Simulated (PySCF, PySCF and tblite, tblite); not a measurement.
# C₈H₁₂O: conformers and averaged spectra

Aim: find the conformers of C₈H₁₂O (`CC(=O)[C@H]1[C@@H]2CCC[C@@H]21`), weigh them, and average their properties.

Programs: PySCF 2.14.0 with density-fitted response routines of our own, and tblite 0.8.0. All values are computed, except where a source is named. Atoms count from 0 throughout.

## (1) The starting structure

21 atoms, charge 0, multiplicity 1; geometry from: MMFF94s geometry.

Bonds of the start (Å): C0–C1 1.52, C0–H10 1.08, C0–H11 1.09, C0–H9 1.10, C1–C3 1.49, C1–O2 1.21, C3–C4 1.51, C3–C8 1.51, C3–H12 1.10, C4–C5 1.50, C4–C8 1.50, C4–H13 1.09, C5–C6 1.53, C5–H14 1.10, C5–H15 1.11, C6–C7 1.53, C6–H16 1.09, C6–H17 1.10, C7–C8 1.50, C7–H18 1.09, C7–H19 1.09, C8–H20 1.08.

## (2) GFN2-xTB relaxation, conformer 1

What the job is given:

```
{"job": {"xc": "GFN2-xTB", "basis": "xTB", "kind": "relax"}, "charge": 0, "multiplicity": 1}
C      3.192200    -0.321800     0.357400
C      2.073600     0.272700    -0.481400
O      2.292300     0.938100    -1.472100
C      0.693100    -0.013900    -0.003200
C     -0.394100     1.019800    -0.159300
C     -1.634500     1.041600     0.682500
C     -2.150600    -0.397000     0.661600
C     -1.671000    -0.967800    -0.672400
C     -0.417300    -0.218100    -1.001200
H      3.126100     0.075200     1.380200
H      4.147800    -0.050900    -0.076600
H      3.091400    -1.411400     0.374100
H      0.650400    -0.627000     0.914700
H     -0.148800     1.970200    -0.629000
H     -2.373300     1.724500     0.241700
H     -1.421900     1.382900     1.715800
H     -3.235800    -0.453500     0.790400
H     -1.697100    -0.971900     1.487100
H     -1.501000    -2.047200    -0.610300
H     -2.424100    -0.784400    -1.445100
H     -0.206500    -0.143300    -2.055400
```

Run with:

```bash
$ OMP_NUM_THREADS=1 python ens_run.py task.json out
```

One launch serves the whole session.

Output:

```text
step      E/eV     max force
  0    -742.79641    1.400
  1    -742.86225    0.670
  2    -742.88305    0.500
  3    -742.90702    0.468
  4    -742.91864    0.228
  5    -742.92703    0.235
  6    -742.93679    0.220
  7    -742.94369    0.228
  8    -742.94959    0.193
  9    -742.95358    0.173
 10    -742.95669    0.148
 11    -742.95941    0.158
 12    -742.96164    0.094
 13    -742.96290    0.065
 14    -742.96354    0.056
 15    -742.96396    0.049
 16    -742.96430    0.040
 17    -742.96459    0.039
 18    -742.96459    0.039
 19    -742.96472    0.032
 20    -742.96495    0.027
 21    -742.96501    0.036
 22    -742.96515    0.040
 23    -742.96540    0.044
 24    -742.96555    0.029
 25    -742.96573    0.035
 26    -742.96590    0.031
 27    -742.96608    0.030
 28    -742.96623    0.027
 29    -742.96641    0.030
 30    -742.96660    0.034
 31    -742.96680    0.042
 32    -742.96698    0.041
 33    -742.96714    0.031
 34    -742.96729    0.034
 35    -742.96744    0.028
 36    -742.96754    0.022
 37    -742.96760    0.012
 38    -742.96762    0.008
 39    -742.96763    0.005
 40    -742.96763    0.005
 41    -742.96764    0.005
 42    -742.96764    0.005
 43    -742.96765    0.005
 44    -742.96765    0.004
 45    -742.96766    0.004
```

The energy fell by 0.171 eV, and the atoms moved 0.07 Å (root mean square).

GFN2-xTB relaxation, conformer 2:

What the job is given:

```
{"job": {"xc": "GFN2-xTB", "basis": "xTB", "kind": "relax"}, "charge": 0, "multiplicity": 1}
C      3.302100    -0.016700    -0.149700
C      2.033800    -0.525500     0.484500
O      2.054400    -1.329100     1.430500
C      0.762000    -0.001900    -0.086900
C     -0.453000    -0.909500    -0.136900
C     -1.571000    -0.659400    -1.122400
C     -2.470200     0.349900    -0.403200
C     -1.512600     1.194400     0.460200
C     -0.417800     0.230200     0.829600
H      3.337300     1.071900    -0.039200
H      3.303700    -0.292400    -1.207800
H      4.161800    -0.457800     0.343900
H      0.892600     0.689100    -0.890200
H     -0.406400    -1.917100     0.242500
H     -2.113200    -1.568000    -1.360300
H     -1.177500    -0.231600    -2.038100
H     -3.161400    -0.192400     0.260700
H     -3.066900     0.945300    -1.090400
H     -1.117700     2.032500    -0.116000
H     -2.024100     1.591700     1.343300
H     -0.364800     0.013400     1.889000
```

Output:

```text
step      E/eV     max force
  0    -742.70495    2.248
  1    -742.73597    2.655
  2    -742.78499    0.512
  3    -742.79999    0.424
  4    -742.83105    0.311
  5    -742.83761    0.221
  6    -742.84838    0.187
  7    -742.85342    0.212
  8    -742.85926    0.180
  9    -742.86297    0.187
 10    -742.86645    0.147
 11    -742.86917    0.143
 12    -742.87106    0.088
 13    -742.87187    0.054
 14    -742.87226    0.050
 15    -742.87259    0.050
 16    -742.87296    0.043
 17    -742.87328    0.050
 18    -742.87354    0.046
 19    -742.87375    0.047
 20    -742.87398    0.048
 21    -742.87426    0.047
 22    -742.87458    0.057
 23    -742.87498    0.069
 24    -742.87549    0.074
 25    -742.87613    0.065
 26    -742.87689    0.060
 27    -742.87776    0.065
 28    -742.87869    0.078
 29    -742.87967    0.085
 30    -742.88068    0.075
 31    -742.88161    0.078
 32    -742.88231    0.063
 33    -742.88273    0.041
 34    -742.88296    0.031
 35    -742.88296    0.030
 36    -742.88305    0.026
 37    -742.88325    0.025
 38    -742.88331    0.032
 39    -742.88342    0.023
 40    -742.88349    0.022
 41    -742.88357    0.018
 42    -742.88363    0.017
 43    -742.88367    0.014
 44    -742.88370    0.011
 45    -742.88372    0.009
 46    -742.88374    0.008
 47    -742.88375    0.008
 48    -742.88376    0.009
 49    -742.88377    0.009
 50    -742.88378    0.010
 51    -742.88379    0.008
 52    -742.88380    0.007
 53    -742.88381    0.007
 54    -742.88382    0.009
 55    -742.88384    0.010
 56    -742.88386    0.012
 57    -742.88388    0.012
 58    -742.88391    0.010
 59    -742.88392    0.009
 60    -742.88393    0.007
 61    -742.88394    0.007
 62    -742.88394    0.007
 63    -742.88395    0.006
 64    -742.88395    0.006
 65    -742.88396    0.005
 66    -742.88396    0.004
 67    -742.88396    0.004
 68    -742.88397    0.004
 69    -742.88397    0.005
 70    -742.88397    0.006
 71    -742.88398    0.004
 72    -742.88398    0.004
 73    -742.88398    0.004
 74    -742.88399    0.007
 75    -742.88399    0.010
 76    -742.88400    0.007
 77    -742.88401    0.006
 78    -742.88402    0.009
 79    -742.88403    0.008
 80    -742.88404    0.011
 81    -742.88406    0.009
 82    -742.88407    0.006
 83    -742.88407    0.007
 84    -742.88408    0.006
 85    -742.88408    0.004
 86    -742.88408    0.003
```

Relaxing gained 0.179 eV and moved the atoms by 0.14 Å on average (rms).

## (3) Shieldings, conformer 1: mPW1PW91/pcSseg-1 in chloroform

What the job is given:

```
{"job": {"xc": "mPW1PW91", "basis": "pcSseg-1", "solvent": "chloroform", "kind": "nmr", "pop": true}, "charge": 0, "multiplicity": 1}
C      3.112271    -0.321066     0.363527
C      2.011991     0.278101    -0.481469
O      2.235805     0.941658    -1.468493
C      0.642917    -0.011207    -0.005122
C     -0.406764     1.063043    -0.231718
C     -1.595172     1.046901     0.700845
C     -2.092433    -0.407351     0.678962
C     -1.644411    -0.985608    -0.672899
C     -0.436546    -0.166073    -1.062591
H      3.038444     0.057106     1.381170
H      4.083633    -0.065343    -0.050392
H      3.001881    -1.403156     0.393390
H      0.574388    -0.614216     0.888942
H     -0.062213     2.007981    -0.624964
H     -2.358663     1.721655     0.309065
H     -1.341516     1.374236     1.710031
H     -3.172734    -0.465087     0.803061
H     -1.639391    -0.970279     1.495445
H     -1.424488    -2.051995    -0.605811
H     -2.420824    -0.847844    -1.427840
H     -0.115095    -0.164511    -2.093611
```

Output:

```text
coarse grid: 17216 points
cycle   1  E = -386.9532428808  dE =  1.454e+00  |g| = 8.123e-01  |ddm| = 4.092e+00
cycle   2  E = -386.6769729799  dE =  2.763e-01  |g| = 1.462e+00  |ddm| = 2.291e+00
cycle   3  E = -387.0810945193  dE = -4.041e-01  |g| = 1.718e-01  |ddm| = 1.714e+00
cycle   4  E = -387.0875495450  dE = -6.455e-03  |g| = 5.426e-02  |ddm| = 1.909e-01
cycle   5  E = -387.0881841514  dE = -6.346e-04  |g| = 1.375e-02  |ddm| = 6.383e-02
cycle   6  E = -387.0882248314  dE = -4.068e-05  |g| = 4.223e-03  |ddm| = 1.837e-02
cycle   7  E = -387.0882288882  dE = -4.057e-06  |g| = 8.061e-04  |ddm| = 4.696e-03
final grid: 165336 points
cycle   8  E = -387.1567871628  dE = -6.711e-05  |g| = 9.276e-03  |ddm| = 5.165e-02
cycle   9  E = -387.1567568063  dE =  3.036e-05  |g| = 1.563e-02  |ddm| = 2.234e-02
cycle  10  E = -387.1568059332  dE = -4.913e-05  |g| = 1.937e-03  |ddm| = 1.444e-02
cycle  11  E = -387.1568066718  dE = -7.386e-07  |g| = 2.568e-04  |ddm| = 1.773e-03
cycle  12  E = -387.1568066829  dE = -1.113e-08  |g| = 1.321e-04  |ddm| = 4.214e-04
cycle  13  E = -387.1568066869  dE = -4.020e-09  |g| = 2.621e-05  |ddm| = 1.500e-04
cycle  14  E = -387.1568066871  dE = -1.658e-10  |g| = 5.654e-06  |ddm| = 3.028e-05
converged SCF energy = -387.1568066871

GIAO shielding tensors (ppm)
atom      isotropic    diamagn.    paramagn.     s11        s22        s33       span
  0 C      150.671     251.388    -100.717    129.921    130.015    192.077     62.156
  1 C      -31.052     247.161    -278.214   -108.657    -88.162    103.661    212.318
  2 O     -243.900     403.523    -647.423   -752.732   -348.613    369.646   1122.379
  3 C      153.230     257.074    -103.844    119.436    141.612    198.642     79.206
  4 C      148.728     252.279    -103.552    121.288    137.317    187.577     66.289
  5 C      154.772     245.930     -91.158    129.835    161.570    172.912     43.078
  6 C      162.481     250.714     -88.233    134.460    173.596    179.386     44.927
  7 C      154.755     245.926     -91.172    129.816    161.552    172.896     43.080
  8 C      148.706     252.270    -103.563    121.256    137.305    187.557     66.301
  9 H       29.130      29.397      -0.267     25.611     29.177     32.602      6.991
 10 H       29.846      27.106       2.740     26.270     27.547     35.721      9.452
 11 H       29.131      29.404      -0.273     25.610     29.184     32.598      6.988
 12 H       30.085      36.002      -5.918     22.890     32.267     35.097     12.207
 13 H       29.973      33.956      -3.983     23.684     27.929     38.306     14.623
 14 H       29.781      30.014      -0.233     24.362     27.194     37.787     13.426
 15 H       29.846      30.191      -0.345     25.468     27.098     36.970     11.503
 16 H       30.082      29.130       0.952     25.173     26.975     38.098     12.924
 17 H       30.466      31.595      -1.129     26.787     27.005     37.608     10.821
 18 H       29.843      30.188      -0.345     25.466     27.097     36.968     11.502
 19 H       29.781      30.015      -0.234     24.363     27.194     37.786     13.423
 20 H       29.973      33.952      -3.979     23.687     27.930     38.303     14.616
```

Run time: 39 s. Hardware: 1 thread of Arm Neoverse V1, shared host; peak memory 1.1 GiB.

This run: HOMO -7.25 eV, LUMO -0.28 eV; dipole 3.81 D.

## (4) Single-point energy, conformer 1: B3LYP/def2-SVP in chloroform

Changed since step 3:

```diff
@@ -1,2 +1,2 @@
-{"job": {"xc": "mPW1PW91", "basis": "pcSseg-1", "solvent": "chloroform", "kind": "nmr", "pop": true}, "charge": 0, "multiplicity": 1}
+{"job": {"xc": "B3LYP", "basis": "def2-SVP", "solvent": "chloroform", "kind": "sp"}, "charge": 0, "multiplicity": 1}
 C      3.112271    -0.321066     0.363527
```

Output:

```text
coarse grid: 17216 points
cycle   1  E = -386.7652168281  dE =  1.320e+00  |g| = 8.503e-01  |ddm| = 4.934e+00
cycle   2  E = -386.3890849401  dE =  3.761e-01  |g| = 1.618e+00  |ddm| = 3.831e+00
cycle   3  E = -386.9095482339  dE = -5.205e-01  |g| = 2.065e-01  |ddm| = 2.948e+00
cycle   4  E = -386.9193766301  dE = -9.828e-03  |g| = 6.228e-02  |ddm| = 2.938e-01
cycle   5  E = -386.9202371060  dE = -8.605e-04  |g| = 1.668e-02  |ddm| = 9.471e-02
cycle   6  E = -386.9203007079  dE = -6.360e-05  |g| = 4.879e-03  |ddm| = 3.034e-02
cycle   7  E = -386.9203063914  dE = -5.683e-06  |g| = 9.758e-04  |ddm| = 7.330e-03
final grid: 165336 points
cycle   8  E = -387.0031447685  dE = -6.837e-05  |g| = 7.386e-03  |ddm| = 6.507e-02
cycle   9  E = -387.0031263985  dE =  1.837e-05  |g| = 1.185e-02  |ddm| = 2.125e-02
cycle  10  E = -387.0031578013  dE = -3.140e-05  |g| = 2.070e-03  |ddm| = 1.505e-02
cycle  11  E = -387.0031586383  dE = -8.369e-07  |g| = 2.559e-04  |ddm| = 2.687e-03
cycle  12  E = -387.0031586494  dE = -1.116e-08  |g| = 1.210e-04  |ddm| = 5.034e-04
cycle  13  E = -387.0031586529  dE = -3.503e-09  |g| = 2.648e-05  |ddm| = 1.806e-04
cycle  14  E = -387.0031586531  dE = -1.767e-10  |g| = 5.974e-06  |ddm| = 4.119e-05
converged SCF energy = -387.0031586531
```

It took 15 s on 1 thread of Arm Neoverse V1, shared host; peak memory 0.82 GiB.

This run: HOMO -6.77 eV, LUMO -0.31 eV; dipole 3.53 D.

## (5) Shieldings, conformer 2: mPW1PW91/pcSseg-1 in chloroform

What the job is given:

```
{"job": {"xc": "mPW1PW91", "basis": "pcSseg-1", "solvent": "chloroform", "kind": "nmr", "pop": false}, "charge": 0, "multiplicity": 1}
C      3.221032     0.018429    -0.185241
C      1.985806    -0.526981     0.492529
O      2.037822    -1.311150     1.412610
C      0.707983    -0.025792    -0.056856
C     -0.476802    -0.973895    -0.053018
C     -1.548086    -0.700590    -1.089796
C     -2.408941     0.416797    -0.477140
C     -1.498307     1.170051     0.506894
C     -0.446382     0.156572     0.911097
H      3.236094     1.102944    -0.097846
H      3.201002    -0.237682    -1.242605
H      4.114235    -0.396499     0.273413
H      0.786039     0.673121    -0.879812
H     -0.286828    -1.989846     0.259119
H     -2.138930    -1.592936    -1.291275
H     -1.102491    -0.375390    -2.032386
H     -3.237214    -0.031039     0.073321
H     -2.828015     1.075951    -1.236246
H     -1.038826     2.036433     0.026233
H     -2.055785     1.526136     1.372015
H     -0.232327     0.002309     1.958031
```

Output:

```text
coarse grid: 17216 points
cycle   1  E = -386.9486402561  dE =  1.443e+00  |g| = 8.115e-01  |ddm| = 4.094e+00
cycle   2  E = -386.6711014327  dE =  2.775e-01  |g| = 1.463e+00  |ddm| = 2.290e+00
cycle   3  E = -387.0762722750  dE = -4.052e-01  |g| = 1.716e-01  |ddm| = 1.719e+00
cycle   4  E = -387.0827545419  dE = -6.482e-03  |g| = 5.292e-02  |ddm| = 1.855e-01
cycle   5  E = -387.0833621039  dE = -6.076e-04  |g| = 1.327e-02  |ddm| = 6.002e-02
cycle   6  E = -387.0833999202  dE = -3.782e-05  |g| = 4.199e-03  |ddm| = 1.765e-02
cycle   7  E = -387.0834039379  dE = -4.018e-06  |g| = 8.008e-04  |ddm| = 4.699e-03
final grid: 165336 points
cycle   8  E = -387.1516713021  dE = -5.889e-05  |g| = 9.403e-03  |ddm| = 4.380e-02
cycle   9  E = -387.1516389625  dE =  3.234e-05  |g| = 1.606e-02  |ddm| = 2.210e-02
cycle  10  E = -387.1516903108  dE = -5.135e-05  |g| = 1.911e-03  |ddm| = 1.450e-02
cycle  11  E = -387.1516910409  dE = -7.300e-07  |g| = 2.365e-04  |ddm| = 1.764e-03
cycle  12  E = -387.1516910502  dE = -9.295e-09  |g| = 1.295e-04  |ddm| = 3.929e-04
cycle  13  E = -387.1516910541  dE = -3.900e-09  |g| = 2.443e-05  |ddm| = 1.484e-04
cycle  14  E = -387.1516910542  dE = -1.403e-10  |g| = 5.190e-06  |ddm| = 2.730e-05
converged SCF energy = -387.1516910542

GIAO shielding tensors (ppm)
atom      isotropic    diamagn.    paramagn.     s11        s22        s33       span
  0 C      150.823     251.515    -100.692    130.109    130.585    191.775     61.665
  1 C      -29.661     247.432    -277.093   -104.163    -88.653    103.833    207.997
  2 O     -243.734     403.987    -647.720   -754.053   -344.025    366.877   1120.930
  3 C      137.699     257.121    -119.422    103.506    121.971    187.620     84.114
  4 C      146.165     252.435    -106.270    108.546    140.584    189.363     80.817
  5 C      152.359     247.312     -94.953    127.119    152.817    177.141     50.022
  6 C      150.721     247.136     -96.415    107.217    166.676    178.269     71.052
  7 C      152.386     247.141     -94.755    127.153    152.867    177.140     49.987
  8 C      146.132     251.978    -105.846    108.525    140.484    189.388     80.863
  9 H       29.106      29.359      -0.253     25.654     29.137     32.528      6.873
 10 H       29.104      29.268      -0.164     25.650     29.140     32.523      6.873
 11 H       29.829      27.062       2.768     26.262     27.566     35.660      9.398
 12 H       30.384      36.100      -5.716     24.059     31.619     35.472     11.413
 13 H       29.792      34.238      -4.446     23.639     27.852     37.887     14.248
 14 H       29.544      30.141      -0.597     24.661     27.201     36.770     12.109
 15 H       30.244      30.871      -0.627     24.894     28.935     36.904     12.010
 16 H       29.655      29.569       0.086     24.108     28.134     36.722     12.614
 17 H       30.013      28.816       1.196     24.921     27.145     37.972     13.051
 18 H       30.242      30.925      -0.683     24.895     28.929     36.903     12.008
 19 H       29.544      30.180      -0.636     24.660     27.202     36.770     12.110
 20 H       29.794      34.184      -4.390     23.637     27.858     37.889     14.252
```

Wall time 37 s (1 thread of Arm Neoverse V1, shared host); peak memory 1.1 GiB.

This run: HOMO -7.22 eV, LUMO -0.31 eV; dipole 3.73 D.

## (6) Single-point energy, conformer 2: B3LYP/def2-SVP in chloroform

Changed since step 5:

```diff
@@ -1,2 +1,2 @@
-{"job": {"xc": "mPW1PW91", "basis": "pcSseg-1", "solvent": "chloroform", "kind": "nmr", "pop": false}, "charge": 0, "multiplicity": 1}
+{"job": {"xc": "B3LYP", "basis": "def2-SVP", "solvent": "chloroform", "kind": "sp"}, "charge": 0, "multiplicity": 1}
 C      3.221032     0.018429    -0.185241
```

Output:

```text
coarse grid: 17216 points
cycle   1  E = -386.7604501341  dE =  1.311e+00  |g| = 8.498e-01  |ddm| = 4.913e+00
cycle   2  E = -386.3825429253  dE =  3.779e-01  |g| = 1.620e+00  |ddm| = 3.701e+00
cycle   3  E = -386.9046498192  dE = -5.221e-01  |g| = 2.068e-01  |ddm| = 2.840e+00
cycle   4  E = -386.9145574607  dE = -9.908e-03  |g| = 6.094e-02  |ddm| = 2.864e-01
cycle   5  E = -386.9153862276  dE = -8.288e-04  |g| = 1.618e-02  |ddm| = 8.887e-02
cycle   6  E = -386.9154460098  dE = -5.978e-05  |g| = 4.864e-03  |ddm| = 3.004e-02
cycle   7  E = -386.9154516574  dE = -5.648e-06  |g| = 9.757e-04  |ddm| = 7.404e-03
final grid: 165336 points
cycle   8  E = -386.9981027608  dE = -6.295e-05  |g| = 7.544e-03  |ddm| = 5.513e-02
cycle   9  E = -386.9980822539  dE =  2.051e-05  |g| = 1.240e-02  |ddm| = 2.120e-02
cycle  10  E = -386.9981161382  dE = -3.388e-05  |g| = 2.119e-03  |ddm| = 1.530e-02
cycle  11  E = -386.9981170262  dE = -8.880e-07  |g| = 2.351e-04  |ddm| = 2.684e-03
cycle  12  E = -386.9981170355  dE = -9.329e-09  |g| = 1.216e-04  |ddm| = 4.975e-04
cycle  13  E = -386.9981170391  dE = -3.582e-09  |g| = 2.513e-05  |ddm| = 1.888e-04
cycle  14  E = -386.9981170393  dE = -1.568e-10  |g| = 5.786e-06  |ddm| = 3.955e-05
converged SCF energy = -386.9981170393
```

Run time: 15 s. Hardware: 1 thread of Arm Neoverse V1, shared host; peak memory 0.82 GiB.

In short: HOMO -6.75 eV, LUMO -0.34 eV; dipole 3.43 D.

[end of part 1 of 2]
